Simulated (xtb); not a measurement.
# C3H8B− (SMILES [BH3-]/C=C/C) at GFN2-xTB

What is the vertical ionisation energy of C3H8B− at GFN2-xTB? 

The calculation is run with xtb 6.7.1.

4 further runs of the same task are left out: 4 set aside as unsound or not needed.

## (1) The structure to begin with

C3H8B− has 12 atoms, charge -1, and is taken as a singlet. SMILES: `[BH3-]/C=C/C`. Geometry: relaxed at GFN2-xTB.

Bond lengths: B1–C2 1.622 Å, C2–C3 1.325 Å, C3–C4 1.517 Å, B1–H5 1.227 Å, B1–H6 1.226 Å, B1–H7 1.226 Å, C2–H8 1.097 Å, C3–H9 1.085 Å, C4–H10 1.094 Å, C4–H11 1.092 Å, C4–H12 1.095 Å. Some angles: B1–C2–C3 127.1°, C2–C3–C4 125.6°, B1–C2–H8 117.7°, C3–C2–H8 115.2°, C2–B1–H5 110.4°, C2–B1–H6 109.8°, C2–B1–H7 110.0°, C2–C3–H9 119.6°, C4–C3–H9 114.7°, C3–C4–H10 111.2°.

## (2) Energy and gradient at GFN2-xTB

input.inp

```
$chrg -1
$spin 0
$end
```

struc.tmol

```
$coord
     -2.727385023889      2.757129313090      0.091103696468  b
     -1.145854332928      0.160135391801     -0.292454015047  c
      1.253341954897     -0.248158834686      0.299653871582  c
      2.673792390994     -2.707637385886     -0.090876929333  c
     -4.904935334556      2.494419587245     -0.663558431401  h
     -2.771604615205      3.325162088892      2.337175476415  h
     -1.721823958453      4.478121792048     -1.091449117800  h
     -2.134388965981     -1.456525307817     -1.134119133694  h
      2.362743470881      1.260352838819      1.136046654341  h
      1.758390158964     -4.268456678521      0.910583430412  h
      4.616222977236     -2.570991289815      0.590992948215  h
      2.741501278040     -3.223570412432     -2.093079552897  h
$end
```

Run with:

```sh
xtb --json --input input.inp --gfn 2 --grad -- struc.tmol | tee out.txt
```

The log of the run:

```text
* xtb version 6.7.1
[...]
          :  # basis functions                  24          :
[...]
          :  # electrons                        24          :
[...]
          :  Hamiltonian                  GFN2-xTB          :
[...]
          :  net charge                         -1          :
          :  unpaired electrons                  0          :
[...]
   *** convergence criteria satisfied after 13 iterations ***
[...]
         ::                     SUMMARY                     ::
         :::::::::::::::::::::::::::::::::::::::::::::::::::::
         :: total energy             -11.883568972135 Eh    ::
         :: gradient norm              0.000672323839 Eh/a0 ::
         :: HOMO-LUMO gap              4.558839972557 eV    ::
         ::.................................................::
         :: SCC energy               -12.062477299357 Eh    ::
         :: -> isotropic ES            0.149705576429 Eh    ::
         :: -> anisotropic ES          0.024244441506 Eh    ::
         :: -> anisotropic XC          0.008054727885 Eh    ::
         :: -> dispersion             -0.008095436217 Eh    ::
         :: repulsion energy           0.178908327221 Eh    ::
         :: add. restraining           0.000000000000 Eh    ::
         :: total charge              -1.000000000000 e     ::
         :::::::::::::::::::::::::::::::::::::::::::::::::::::
[...]
        12        2.0000           -0.1554104              -4.2289 (HOMO)
        13                          0.0121239               0.3299 (LUMO)
[...]
     #   Z          covCN         q      C6AA      α(0)
     1   5 b        3.624     0.186    19.112     7.140
     2   6 c        2.799    -0.115    30.890     9.105
     3   6 c        2.882    -0.079    29.973     8.975
     4   6 c        3.750    -0.076    22.007     6.690
     5   1 h        0.910    -0.279    19.183     6.851
     6   1 h        0.911    -0.264    17.242     6.495
     7   1 h        0.911    -0.265    17.265     6.500
     8   1 h        0.924    -0.053     4.174     3.195
     9   1 h        0.925    -0.028     3.595     2.965
    10   1 h        0.924    -0.006     3.169     2.784
    11   1 h        0.924    -0.015     3.324     2.851
    12   1 h        0.924    -0.007     3.176     2.787
[...]
molecular dipole:
                 x           y           z       tot (Debye)
 q only:        1.830      -1.913      -0.083
   full:        2.063      -2.251      -0.125       7.766
molecular quadrupole (traceless):
[...]
          | TOTAL ENERGY              -11.883568972135 Eh   |
          | GRADIENT NORM               0.000672323839 Eh/α |
          | HOMO-LUMO GAP               4.558839972557 eV   |
           -------------------------------------------------
[...]
```

Standard error:

```text
normal termination of xtb
```

It took 0.03 s on 1 thread of Intel Xeon 6975P-C (Granite Rapids), shared host.

## (3) Doublet neutral C3H8B, same level

input.inp

```
$chrg 0
$spin 1
$end
```

mol.xyz

```xyz
12
start
B     -1.44327000     1.45901000     0.04821000
C     -0.60636000     0.08474000    -0.15476000
C      0.66324000    -0.13132000     0.15857000
C      1.41491000    -1.43282000    -0.04809000
H     -2.59558000     1.31999000    -0.35114000
H     -1.46667000     1.75960000     1.23678000
H     -0.91115000     2.36972000    -0.57757000
H     -1.12947000    -0.77076000    -0.60015000
H      1.25031000     0.66695000     0.60117000
H      0.93050000    -2.25877000     0.48186000
H      2.44280000    -1.36051000     0.31274000
H      1.45074000    -1.70584000    -1.10761000
```

Run with:

```sh
xtb mol.xyz --grad --gfn 2 --input input.inp --json --parallel 1 > out.txt
```

The log of the run:

```text
* xtb version 6.7.1
[...]
          :  # basis functions                  24          :
[...]
          :  # electrons                        23          :
[...]
          :  Hamiltonian                  GFN2-xTB          :
[...]
          :  net charge                          0          :
          :  unpaired electrons                  1          :
[...]
   *** convergence criteria satisfied after 15 iterations ***
[...]
         ::                     SUMMARY                     ::
         :::::::::::::::::::::::::::::::::::::::::::::::::::::
         :: total energy             -11.619318822729 Eh    ::
         :: gradient norm              0.059676520190 Eh/a0 ::
         :: HOMO-LUMO gap              4.699214504967 eV    ::
         ::.................................................::
         :: SCC energy               -11.798227149954 Eh    ::
         :: -> isotropic ES            0.026066161914 Eh    ::
         :: -> anisotropic ES          0.006268907946 Eh    ::
         :: -> anisotropic XC          0.011503017307 Eh    ::
         :: -> dispersion             -0.005093613724 Eh    ::
         :: repulsion energy           0.178908327226 Eh    ::
         :: add. restraining           0.000000000000 Eh    ::
         :: total charge               0.000000000000 e     ::
         :::::::::::::::::::::::::::::::::::::::::::::::::::::
[...]
        12        1.1485           -0.3741683             -10.1816 (HOMO)
        13                         -0.2014754              -5.4824 (LUMO)
[...]
     #   Z          covCN         q      C6AA      α(0)
     1   5 B        3.624     0.105    20.387     7.375
     2   6 C        2.799    -0.088    30.201     9.003
     3   6 C        2.882    -0.008    28.220     8.709
     4   6 C        3.750    -0.106    22.581     6.777
     5   1 H        0.910    -0.107     5.818     3.773
     6   1 H        0.911    -0.005     3.141     2.772
     7   1 H        0.911    -0.005     3.153     2.778
     8   1 H        0.924     0.027     2.626     2.534
     9   1 H        0.925     0.037     2.485     2.465
    10   1 H        0.924     0.055     2.257     2.349
    11   1 H        0.924     0.039     2.464     2.455
    12   1 H        0.924     0.056     2.250     2.346
[...]
molecular dipole:
                 x           y           z       tot (Debye)
 q only:        0.529      -0.251       0.077
   full:        0.723      -0.465       0.063       2.191
molecular quadrupole (traceless):
[...]
          | TOTAL ENERGY              -11.619318822729 Eh   |
          | GRADIENT NORM               0.059676520190 Eh/α |
          | HOMO-LUMO GAP               4.699214504967 eV   |
           -------------------------------------------------
[...]
```

Standard error:

```text
normal termination of xtb
```

Wall time 0.03 s (1 thread of Intel Xeon 6975P-C (Granite Rapids), shared host).

## (4) Summary of results

Level: GFN2-xTB.

| quantity | value |
| --- | --- |
| singlet C3H8B−: total energy | -11.88357 Eh |
| singlet C3H8B−: HOMO energy | -4.23 eV |
| singlet C3H8B−: LUMO energy | 0.33 eV |
| singlet C3H8B−: HOMO–LUMO gap | 4.56 eV |
| singlet C3H8B−: dispersion energy | -21.25 kJ/mol |
| singlet C3H8B−: largest force on an atom | 0.020 eV/Å |
| singlet C3H8B−: mean polarisability (D4 model) | 66.3 bohr³ |
| doublet neutral C3H8B: total energy | -11.61932 Eh |
| doublet neutral C3H8B: dipole moment | 2.19 D |
| doublet neutral C3H8B: HOMO energy (partly filled) | -10.18 eV |
| doublet neutral C3H8B: LUMO energy | -5.48 eV |
| doublet neutral C3H8B: dispersion energy | -13.37 kJ/mol |
| doublet neutral C3H8B: largest force on an atom | 1.951 eV/Å |
| doublet neutral C3H8B: mean polarisability (D4 model) | 53.3 bohr³ |
| vertical detachment energy (to the doublet neutral) | 7.191 eV |

In words: The vertical ionisation energy comes to 7.19 eV (694 kJ/mol). No empirical shift is applied, and without it xTB methods put this difference several eV too high. Mulliken charges (singlet C3H8B−) run from -0.28 on H5 to +0.19 on B1.
